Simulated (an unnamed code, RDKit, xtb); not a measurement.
# Solving C2H8BSi, step by step

Given the formula C2H8BSi (odd number of electrons) and nothing else, which arrangement of the atoms is the most stable in the gas at 298.15 K, and what are its properties?

The funnel: GFN2-xTB relaxations, single points with a density functional, relaxations at r2SCAN-D4/def2-SVP, harmonic vibrations, and a last energy at a higher level. All values are calculated.

2 further runs of the same task are left out: 2 set aside as unsound or not needed.

## Step 1: Drawing up candidates

All bonding patterns within simple valence rules are listed by program: one Lewis structure each, at most two rings and one unusual centre or charged pair. O–O, O–halogen and N–halogen bonds and N–N–N chains are not drawn. That gives 53 candidates.

c008 CCB[SiH2]; c010 C[B][SiH2]C; c026 [CH2]B(C)[SiH3]; c042 [CH2][BH2-][SiH+]C; c048 B[SiH]([CH2])C; c068 [BH3-][CH+]C[SiH2]; c081 CC[B][SiH3]; c083 [BH]C[SiH2]C; c127 [CH2][BH-]([CH2+])[SiH3]; c137 B[SiH2]C[CH2]; c150 [BH3-][CH+][SiH2][CH2]; c179 [CH2]BC[SiH3]; c188 BC[SiH2][CH2]; c244 [BH3-][C+]([CH2])[SiH3]; c252 [CH2]CB[SiH3]; c265 C[BH2-][CH+][SiH2]; c272 [BH][SiH2]CC; c276 B[C@H](C)[SiH2]; c278 B[C](C)[SiH3]; c290 B[Si](C)C; c336 BCC[SiH2]; c374 [BH][C@H](C)[SiH3]; c388 [CH2]C[BH2-][SiH2+]; c421 [CH2][SiH2]BC; c429 [CH2][BH-](C)[SiH2+]; c438 [CH2][SiH2][BH2-][CH2+]; c448 CB(C)[SiH2]; c452 [BH3-][C+](C)[SiH2]; c486 CBC[SiH2]; c515 B[C@H]([CH2])[SiH3]; c532 BC[SiH]C; c554 CB[SiH]C; c569 [BH3-][SiH+]C[CH2]; c571 [CH2]B[SiH2]C; c572 [BH3-][CH+][CH][SiH3]; c667 [BH3-][CH+][SiH]C; c682 B[SiH2][CH]C; c720 [BH][SiH](C)C; c758 [CH2][SiH+][BH2-]C; c761 C[CH][BH2-][SiH2+]; and 13 more.

Candidates are built by distance geometry, with a force field where one applies, in up to four conformers (letters a to d).

## Step 2: Search with GFN2-xTB

All 93 starts are relaxed the same way. One of them, c008a (enumerated, embedded by distance geometry and UFF), in full:

start.xyz reads:

```xyz
12
c008a
C     -0.497070     2.114399    -0.136319
C     -1.506307     0.935235    -0.174058
B     -1.569133     0.206506     1.255194
Si    -1.068253    -1.662797     1.392234
H     -0.816785     2.842026     0.590654
H     -0.524301     2.600669    -1.132395
H      0.507462     1.740796     0.016640
H     -2.567059     1.311591    -0.388518
H     -1.199292     0.188446    -0.971318
H     -1.903770     0.790385     2.250865
H      0.348378    -1.826042     0.914858
H     -1.962661    -2.470218     0.560901
```

Launch:

```console
$ xtb start.xyz --gfn 2 --opt --uhf 1
```

The log of the run, shortened:

```text
* xtb version 6.7.1
[...]
          :  # basis functions                  30          :
[...]
          :  # electrons                        23          :
[...]
          :  Hamiltonian                  GFN2-xTB          :
[...]
          :  net charge                          0          :
          :  unpaired electrons                  1          :
[...]
   *** convergence criteria satisfied after 18 iterations ***
[...]
   *** GEOMETRY OPTIMIZATION CONVERGED AFTER 25 ITERATIONS ***
[...]
   *** convergence criteria satisfied after 3 iterations ***
[...]
         ::                     SUMMARY                     ::
         :::::::::::::::::::::::::::::::::::::::::::::::::::::
         :: total energy             -11.260536413981 Eh    ::
         :: gradient norm              0.000258631010 Eh/a0 ::
         :: HOMO-LUMO gap              2.223773255384 eV    ::
         ::.................................................::
         :: SCC energy               -11.410725527057 Eh    ::
         :: -> isotropic ES            0.027002194716 Eh    ::
         :: -> anisotropic ES          0.005461367325 Eh    ::
         :: -> anisotropic XC          0.003151079902 Eh    ::
         :: -> dispersion             -0.006419174598 Eh    ::
         :: repulsion energy           0.150189113076 Eh    ::
         :: add. restraining           0.000000000000 Eh    ::
         :: total charge              -0.000000000000 e     ::
         :::::::::::::::::::::::::::::::::::::::::::::::::::::
[...]
        12        1.0000           -0.2849075              -7.7527 (HOMO)
        13                         -0.2031853              -5.5290 (LUMO)
[...]
     #   Z          covCN         q      C6AA      α(0)
     1   6          3.749    -0.092    22.314     6.737
     2   6          3.719    -0.127    23.069     6.860
     3   5          2.783     0.109    19.663     7.414
     4  14          2.785     0.345   181.362    29.568
     5   1          0.925     0.026     2.641     2.541
     6   1          0.925     0.023     2.685     2.562
     7   1          0.925     0.016     2.799     2.616
     8   1          0.924     0.020     2.733     2.585
     9   1          0.924     0.004     2.997     2.707
    10   1          0.935    -0.106     5.764     3.754
    11   1          0.916    -0.107     5.814     3.771
    12   1          0.916    -0.111     5.984     3.826
[...]
     #   Z sym  total        # sym  WBO       # sym  WBO       # sym  WBO
 ---------------------------------------------------------------------------
     1   6      3.997 --     2      0.999     7      0.990     5      0.989
                             6      0.986
     2   6      3.968 --     3      1.002     1      0.999     9      0.983
                             8      0.966
     3   5      3.428 --     4      1.322     2      1.002    10      0.961
     4  14      3.185 --     3      1.322    11      0.902    12      0.900
     5   1      0.999 --     1      0.989
     6   1      0.999 --     1      0.986
     7   1      1.000 --     1      0.990
     8   1      1.000 --     2      0.966
     9   1      1.000 --     2      0.983
    10   1      0.989 --     3      0.961
    11   1      0.989 --     4      0.902
[...]
molecular dipole:
                 x           y           z       tot (Debye)
 q only:        0.022      -0.386       0.121
   full:        0.075      -0.252      -0.029       0.673
molecular quadrupole (traceless):
[...]
          | TOTAL ENERGY              -11.260536413981 Eh   |
          | GRADIENT NORM               0.000258631010 Eh/α |
          | HOMO-LUMO GAP               2.223773255384 eV   |
           -------------------------------------------------
[...]
```

## Step 3: The minima found

93 of the 93 relaxations converged; 29 ended on a minimum already found. 64 distinct structures remain, the lowest 22 here:

| label | start | SMILES after | spin | energy (kcal/mol) | note |
| --- | --- | --- | --- | --- | --- |
| c008a | drawn | CCB[SiH2] | doublet | 0.0 |  |
| c008b | drawn | CCB[SiH2] | doublet | 0.1 |  |
| c783a | drawn | B[SiH]CC | doublet | 0.2 |  |
| c448a | drawn | CB(C)[SiH2] | doublet | 1.7 |  |
| c554a | drawn | CB[SiH]C | doublet | 2.7 |  |
| c554b | drawn | CB[SiH]C | doublet | 2.7 |  |
| c290a | drawn | B[Si](C)C | doublet | 3.0 |  |
| c682b | drawn | [CH3][CH]1[BH2][SiH2]1 ‡ | doublet | 5.4 | bonds changed |
| c988a | drawn | [BH2]1[CH2][CH2][SiH2]1 ‡ | doublet | 6.1 | bonds changed |
| c952a | drawn | B[CH]C[SiH3] | doublet | 7.0 |  |
| c812a | drawn | [SiH3][CH]1[BH2][CH2]1 ‡ | doublet | 7.3 | bonds changed |
| c812b | drawn | [SiH3][CH]1[BH2][CH2]1 ‡ | doublet | 7.7 | bonds changed |
| c486a | drawn | [CH3][BH]1[CH2][SiH2]1 ‡ | doublet | 8.5 | bonds changed |
| c278a | drawn | B[C](C)[SiH3] | doublet | 8.9 |  |
| c486b | drawn | CBC[SiH2] | doublet | 9.1 |  |
| c048a | drawn | [CH3][SiH]1[BH2][CH2]1 ‡ | doublet | 10.2 | bonds changed |
| c042a | drawn | [CH3][SiH]1[BH2][CH2]1 ‡ | doublet | 10.8 | bonds changed |
| c877b | drawn | C[CH]B[SiH3] | doublet | 15.0 |  |
| c374a | drawn | C[CH]B[SiH3] | doublet | 15.3 | bonds changed |
| c816a | drawn | CB[CH][SiH3] | doublet | 15.4 |  |
| c532a | drawn | BC[SiH]C | doublet | 15.4 |  |
| c336b | drawn | BCC[SiH2] | doublet | 15.5 |  |

‡ marks the bonded skeleton alone, with all bonds drawn single: no Lewis structure was assigned that passes a check against the bond lengths.

GFN2-xTB has no spin polarisation, so it can't rank spin states and is rough for open shells.

## Step 4: Second filter: single points

A choice of the minima (the low ones first, few conformers of a pattern, up to a cap) and the lowest that fell apart get a single point at r2SCAN-D4/def2-SVP on the tight-binding geometry, and one at HF/STO-3G for comparison. Within 25 kcal/mol but not screened, among others: c042a, c877b, c374a, c816a, c532a, c336b, c252a, c882a, c336a, c819b and 8 more. The first, c008a:

input.yaml reads:

```yaml
crystal:
  periodic: [false, false, false]
  atoms:
    - symbol: C
      position_ang: [-0.491881, 2.165438, -0.061751]
    - symbol: C
      position_ang: [-1.503482, 1.037650, -0.313938]
    - symbol: B
      position_ang: [-1.720415, 0.141795, 0.999081]
    - symbol: Si
      position_ang: [-1.039503, -1.608865, 1.112631]
    - symbol: H
      position_ang: [-0.814191, 2.789382, 0.769393]
    - symbol: H
      position_ang: [-0.382241, 2.797708, -0.942103]
    - symbol: H
      position_ang: [0.485460, 1.752567, 0.184260]
    - symbol: H
      position_ang: [-2.445242, 1.505203, -0.618126]
    - symbol: H
      position_ang: [-1.153685, 0.459859, -1.174280]
    - symbol: H
      position_ang: [-2.282487, 0.647915, 1.904724]
    - symbol: H
      position_ang: [-0.308220, -2.362293, 0.081593]
    - symbol: H
      position_ang: [-1.102906, -2.555362, 2.237256]
basis:
  gaussian:
    orbitals: def2-SVP
magnetization:
  spin_polarized: true
  initial_magnetization: 1
hamiltonian:
  xc: {name: r2SCAN}
  dispersion: d4
scf:
  lower_state_search: off
```

Launch:

```console
$ dft run input.yaml --threads 2 --pin off --max-ram 4350MiB --events-out events.jsonl --progress --plain --runs-dir runs
```

The log of the run, shortened:

```text
Warning: RAYON_NUM_THREADS=2 ignored (pool sized by the plan → 2); use --threads N
Functional definition: r2SCAN
  name "r2SCAN"
[...]
1130 factors; their error is unknown
[...]
mean field -10749.35457512 eV, -395.0314944613 hartree, gradient 7.9e-6 eV, S^2 0.756901; 0 other end points of the search recorded, 0 dependent functions left out
reference -10749.35458758 eV, -395.0314949195 hartree; 20, 19 occupied and 80, 81 virtual orbitals, 1130 factors
Total energy: -10749.41086119 eV, -395.0335629365 hartree
Checks for a lower state left out: stability, starts, cluster_reference, orbital_swaps, neighbouring_geometries, increment
```

Run time: 3.3 s. Hardware: 2 threads of Arm Neoverse V2, shared host.

Relative energies in kcal/mol, each column from its lowest structure that stays in one piece:

| label | SMILES | spin | GFN2-xTB | HF/STO-3G | r2SCAN-D4/def2-SVP |
| --- | --- | --- | --- | --- | --- |
| c448a | CB(C)[SiH2] | doublet | 1.7 | 5.1 | 0.0 |
| c486b | CBC[SiH2] | doublet | 9.1 | 0.0 | 1.1 |
| c554a | CB[SiH]C | doublet | 2.7 | 4.2 | 2.0 |
| c554b | CB[SiH]C | doublet | 2.7 | 4.2 | 2.2 |
| c290a | B[Si](C)C | doublet | 3.0 | 2.6 | 3.0 |
| c486a | [CH3][BH]1[CH2][SiH2]1 ‡ | doublet | 8.5 | 9.0 | 4.0 |
| c048a | [CH3][SiH]1[BH2][CH2]1 ‡ | doublet | 10.2 | 7.6 | 5.2 |
| c008a | CCB[SiH2] | doublet | 0.0 | 15.1 | 13.6 |
| c008b | CCB[SiH2] | doublet | 0.1 | 15.5 | 14.0 |
| c783a | B[SiH]CC | doublet | 0.2 | 14.5 | 15.4 |
| c682b | [CH3][CH]1[BH2][SiH2]1 ‡ | doublet | 5.4 | 19.2 | 16.2 |
| c952a | B[CH]C[SiH3] | doublet | 7.0 | 5.1 | 18.3 |
| c278a | B[C](C)[SiH3] | doublet | 8.9 | 3.4 | 19.7 |
| c812a | [SiH3][CH]1[BH2][CH2]1 ‡ | doublet | 7.3 | 24.8 | 22.1 |
| c812b | [SiH3][CH]1[BH2][CH2]1 ‡ | doublet | 7.7 | 25.8 | 23.9 |
| c988a | [BH2]1[CH2][CH2][SiH2]1 ‡ | doublet | 6.1 | 22.9 | 26.7 |
| c137a | [BH2][SiH2].[CH2][CH2] ‡ | doublet | 27.6 | 73.2 | 49.1 |

‡ marks the bonded skeleton alone, with all bonds drawn single: no Lewis structure was assigned that passes a check against the bond lengths.

Measured from c448a, GFN2-xTB misplaces c988a by 22 kcal/mol against r2SCAN-D4/def2-SVP, so minima dropped on its energies alone could hide the lowest isomer.

## Step 5: Relaxing the best candidates

6 candidates are relaxed at r2SCAN-D4/def2-SVP (chosen among the lowest in one piece). The first, c448a:

input.yaml reads:

```yaml
basis:
  gaussian: {orbitals: def2-SVP}
crystal:
  periodic: [false, false, false]
  atoms:
    - {symbol: C, position_ang: [-0.057618, 1.615036, -0.200410]}
    - {symbol: C, position_ang: [-2.634346, 0.798265, 0.210488]}
    - {symbol: B, position_ang: [-1.071437, 0.519933, 0.373579]}
    - {symbol: Si, position_ang: [-0.435651, -1.051828, 1.206011]}
    - {symbol: H, position_ang: [0.570960, 2.032915, 0.587669]}
    - {symbol: H, position_ang: [-0.560122, 2.451526, -0.682578]}
    - {symbol: H, position_ang: [0.631365, 1.190399, -0.931444]}
    - {symbol: H, position_ang: [-2.907559, 1.779964, 0.599538]}
    - {symbol: H, position_ang: [-2.915685, 0.811731, -0.844215]}
    - {symbol: H, position_ang: [-3.273392, 0.065163, 0.701134]}
    - {symbol: H, position_ang: [0.958250, -1.468945, 1.418462]}
    - {symbol: H, position_ang: [-1.234143, -2.140688, 1.788443]}
magnetization: {spin_polarized: true, initial_magnetization: 1}
hamiltonian: {xc: r2scan, dispersion: d4}
relax: {f_tol: 0.003}
```

Launch:

```console
$ dft run input.yaml --threads 2 --pin off --max-ram 4350MiB --events-out events.jsonl --progress --plain --runs-dir runs
```

The log of the run, shortened:

```text
Warning: RAYON_NUM_THREADS=2 ignored (pool sized by the plan → 2); use --threads N
[...]
Functional definition: r2SCAN
  name "r2SCAN"
[...]
1130 factors; their error is unknown
[...]
mean field -10749.94045654 eV, -395.0530252065 hartree, gradient 7.9e-5 eV, S^2 0.757328; 0 other end points of the search recorded, 0 dependent functions left out
[...]
reference -10749.94046863 eV, -395.0530256509 hartree; 20, 19 occupied and 80, 81 virtual orbitals, 1130 factors
relax step   1: F+E_penalty+E_count = -10749.99843316 eV  Δ(F+E_penalty+E_count) = +0.000e0 eV  max|allowed force component| = 1.716e0 eV/Å  Δτ_max = 0.0000 Å  (32 SCF iters, accepted)
[...]
relax step   5: F+E_penalty+E_count = -10750.13175687 eV  Δ(F+E_penalty+E_count) = -7.293e-4 eV  max|allowed force component| = 6.121e-2 eV/Å  Δτ_max = 0.0544 Å  (34 SCF iters, accepted)
[...]
Atom 2 at    -1.073421     0.539367     0.356526 Å, force     0.000707     0.000981     0.001207 eV/Å
Atom 3 at    -0.424020    -1.165892     1.097997 Å, force    -0.000446    -0.002130     0.000622 eV/Å
Atom 4 at     0.011193     2.419642     0.547978 Å, force     0.000037    -0.002199    -0.002455 eV/Å
Atom 5 at    -0.420629     2.078699    -1.121613 Å, force     0.001126    -0.000837     0.001540 eV/Å
Atom 6 at     0.978296     1.246654    -0.368132 Å, force    -0.001677     0.000720    -0.000104 eV/Å
Atom 7 at    -2.829261     1.898811     0.577336 Å, force     0.000338    -0.001126    -0.000235 eV/Å
Atom 8 at    -2.948414     0.737087    -0.736424 Å, force    -0.000067    -0.000026     0.001081 eV/Å
Atom 9 at    -3.262858     0.193388     0.923718 Å, force     0.000481     0.000321    -0.000624 eV/Å
Atom 10 at     1.010260    -1.582459     1.124259 Å, force     0.000316     0.001208    -0.000618 eV/Å
Atom 11 at    -1.302675    -2.209633     1.706255 Å, force    -0.000693     0.000478    -0.000188 eV/Å
Dipole moment:    -0.046104     0.121425    -0.052664 e Å
```

Wall time 1.8 min (2 threads of Arm Neoverse V2, shared host).

Energy change by step (eV): 0.0000, -0.1144, -0.1319, -0.1326, -0.1333, -0.1343, -0.1349, -0.1203, -0.1385, -0.1411, -0.1423, -0.1483, -0.1364, -0.1494, -0.1503, -0.1509, -0.1511, -0.1512, -0.1512.

After the run. Bond lengths: C1–B3 1.576 Å, C2–B3 1.576 Å, B3–Si4 1.970 Å, C1–H5 1.108 Å, C1–H6 1.105 Å, C1–H7 1.100 Å, C2–H8 1.105 Å, C2–H9 1.108 Å, C2–H10 1.100 Å, Si4–H11 1.494 Å, Si4–H12 1.494 Å. Some angles: C1–B3–C2 119.8°, C1–B3–Si4 120.1°, C2–B3–Si4 120.1°, B3–C1–H5 107.3°, B3–C1–H6 111.5°, B3–C1–H7 116.4°, B3–C2–H8 111.5°, B3–C2–H9 107.3°, B3–C2–H10 116.4°, B3–Si4–H11 124.4°.

## Step 6: Ranking at r2SCAN-D4/def2-SVP

| label | spin | r2SCAN-D4/def2-SVP (kcal/mol) | r2SCAN-D4/def2-SVP, relaxed (kcal/mol) | time | note |
| --- | --- | --- | --- | --- | --- |
| c448a | doublet | 0.0 | 0.0 | 1.8 min |  |
| c486b | doublet | 1.1 | 2.3 | 73 s |  |
| c554b | doublet | 2.2 | 2.6 | 50 s |  |
| c554a | doublet | 2.0 | 2.7 | 47 s |  |
| c290a | doublet | 3.0 | 3.7 | 52 s |  |
| c486a | doublet | 4.0 | 4.3 | 83 s | rearranged to CBC[SiH2] |

c448a: Bond lengths: C1–B3 1.576 Å, C2–B3 1.576 Å, B3–Si4 1.970 Å, C1–H5 1.108 Å, C1–H6 1.105 Å, C1–H7 1.100 Å, C2–H8 1.105 Å, C2–H9 1.108 Å, C2–H10 1.100 Å, Si4–H11 1.494 Å, Si4–H12 1.494 Å. Some angles: C1–B3–C2 119.8°, C1–B3–Si4 120.1°, C2–B3–Si4 120.1°, B3–C1–H5 107.3°, B3–C1–H6 111.5°, B3–C1–H7 116.4°, B3–C2–H8 111.5°, B3–C2–H9 107.3°, B3–C2–H10 116.4°, B3–Si4–H11 124.4°.

c486b: Bond lengths: C1–B3 1.567 Å, C2–B3 1.556 Å, C2–Si4 1.896 Å, C1–H5 1.103 Å, C1–H6 1.101 Å, C1–H7 1.108 Å, B3–H8 1.216 Å, C2–H9 1.103 Å, C2–H10 1.102 Å, Si4–H11 1.495 Å, Si4–H12 1.496 Å. Some angles: C1–B3–C2 123.1°, B3–C2–Si4 99.6°, C1–B3–H8 118.9°, C2–B3–H8 118.0°, B3–C1–H5 112.5°, B3–C1–H6 115.4°, B3–C1–H7 106.9°, B3–C2–H9 115.3°, B3–C2–H10 115.4°, Si4–C2–H9 107.3°.

c554b: Bond lengths: C1–B3 1.571 Å, C2–Si4 1.879 Å, B3–Si4 1.942 Å, C1–H5 1.100 Å, C1–H6 1.106 Å, C1–H7 1.106 Å, B3–H8 1.216 Å, Si4–H9 1.498 Å, C2–H10 1.100 Å, C2–H11 1.103 Å, C2–H12 1.103 Å. Some angles: C1–B3–Si4 124.6°, C2–Si4–B3 125.6°, C1–B3–H8 119.3°, Si4–B3–H8 116.1°, B3–C1–H5 116.2°, B3–C1–H6 109.5°, B3–C1–H7 109.5°, C2–Si4–H9 111.3°, B3–Si4–H9 123.1°, Si4–C2–H10 110.6°.

c554a: Bond lengths: C1–B3 1.572 Å, C2–Si4 1.881 Å, B3–Si4 1.943 Å, C1–H5 1.101 Å, C1–H6 1.106 Å, C1–H7 1.106 Å, B3–H8 1.214 Å, Si4–H9 1.495 Å, C2–H10 1.103 Å, C2–H11 1.103 Å, C2–H12 1.101 Å. Some angles: C1–B3–Si4 124.4°, C2–Si4–B3 125.8°, C1–B3–H8 119.3°, Si4–B3–H8 116.4°, B3–C1–H5 116.5°, B3–C1–H6 109.5°, B3–C1–H7 109.4°, C2–Si4–H9 111.2°, B3–Si4–H9 123.0°, Si4–C2–H10 111.1°.

## Step 7: Vibrations and thermal terms

The lowest few in one piece go on as finalists (c290a, c486a drop out). Harmonic vibrations at r2SCAN-D4/def2-SVP test each finalist and give the zero-point energy and the thermal terms. The first, c448a:

input.yaml reads:

```yaml
crystal:
  periodic: [false, false, false]
  atoms:
    - {symbol: C, position_ang: [-0.049062, 1.601525, -0.197079]}
    - {symbol: C, position_ang: [-2.618787, 0.846282, 0.315857]}
    - {symbol: B, position_ang: [-1.073421, 0.539367, 0.356526]}
    - {symbol: Si, position_ang: [-0.424020, -1.165892, 1.097997]}
    - {symbol: H, position_ang: [0.011193, 2.419642, 0.547978]}
    - {symbol: H, position_ang: [-0.420629, 2.078699, -1.121613]}
    - {symbol: H, position_ang: [0.978296, 1.246654, -0.368132]}
    - {symbol: H, position_ang: [-2.829261, 1.898811, 0.577336]}
    - {symbol: H, position_ang: [-2.948414, 0.737087, -0.736424]}
    - {symbol: H, position_ang: [-3.262858, 0.193388, 0.923718]}
    - {symbol: H, position_ang: [1.010260, -1.582459, 1.124259]}
    - {symbol: H, position_ang: [-1.302675, -2.209633, 1.706255]}
basis:
  gaussian:
    orbitals: def2-SVP
total_charge: 0
magnetization:
  spin_polarized: true
  initial_magnetization: 1
hamiltonian:
  xc: {name: r2SCAN}
  dispersion: d4
scf:
  lower_state_search: "off"
phonons: {}
```

Launch:

```console
$ dft run input.yaml --threads 2 --pin off --max-ram 4350MiB --events-out events.jsonl --progress --plain --runs-dir runs
```

The log of the run, shortened:

```text
Warning: RAYON_NUM_THREADS=2 ignored (pool sized by the plan → 2); use --threads N
Functional definition: r2SCAN
  name "r2SCAN"
[...]
1130 factors; their error is unknown
[...]
mean field -10750.09181283 eV, -395.0585874474 hartree, gradient 2.3e-6 eV, S^2 0.757854; 0 other end points of the search recorded, 0 dependent functions left out
[...]
reference -10750.09182488 eV, -395.0585878904 hartree; 20, 19 occupied and 80, 81 virtual orbitals, 1130 factors
[...]
1130 factors; their error is unknown
mean field -10750.09165639 eV, -395.0585816986 hartree, gradient 3.0e-6 eV, S^2 0.757856; 0 other end points of the search recorded, 0 dependent functions left out
[...]
reference -10750.09166844 eV, -395.0585821415 hartree; 20, 19 occupied and 80, 81 virtual orbitals, 1130 factors
[...]
1130 factors; their error is unknown
[...]
Atom 6 at     0.978296     1.246654    -0.368132 Å, force    -0.001626     0.000699    -0.000119 eV/Å
Atom 7 at    -2.829261     1.898811     0.577336 Å, force     0.000355    -0.001127    -0.000234 eV/Å
Atom 8 at    -2.948414     0.737087    -0.736424 Å, force    -0.000069    -0.000049     0.001051 eV/Å
Atom 9 at    -3.262858     0.193388     0.923718 Å, force     0.000470     0.000340    -0.000612 eV/Å
Atom 10 at     1.010260    -1.582459     1.124259 Å, force     0.000426     0.001236    -0.000571 eV/Å
Atom 11 at    -1.302675    -2.209633     1.706255 Å, force    -0.000694     0.000447    -0.000208 eV/Å
Dipole moment:    -0.046102     0.121423    -0.052670 e Å
Vibrations: 96.54 102.12 175.82 245.41 270.41 278.05 339.06 527.56 543.43 700.37 801.49 813.36 849.06 932.49 1083.37 1130.16 1291.68 1303.25 1413.24 1418.63 1440.76 1442.98 2213.82 2233.43 3003.31 3005.90 3079.62 3084.13 3131.13 3131.41 cm⁻¹, zero-point energy 2.484764 eV
Checks for a lower state left out: stability, starts, cluster_reference, orbital_swaps, neighbouring_geometries, increment
```

It took 3.1 min on 2 threads of Arm Neoverse V2, shared host.

## Step 8: Zero-point energy and free-energy terms

At 298.15 K and 1 atm, ideal gas, rigid rotor and harmonic oscillator:

| label | SMILES | spin | point group | lowest mode (cm⁻¹) | zero-point (kcal/mol) | G − E (kcal/mol) |
| --- | --- | --- | --- | --- | --- | --- |
| c448a | CB(C)[SiH2] | doublet | C2 | 97 | 57.3 | 37.6 |
| c486b | CBC[SiH2] | doublet | C1 | 94 | 57.0 | 37.3 |
| c554b | CB[SiH]C | doublet | Cs | 91 | 58.0 | 38.4 |
| c554a | CB[SiH]C | doublet | Cs | 96 | 58.1 | 38.4 |

Chiral structures get −RT ln 2 for their mirror image.

(Continued in part 2 of 2.)
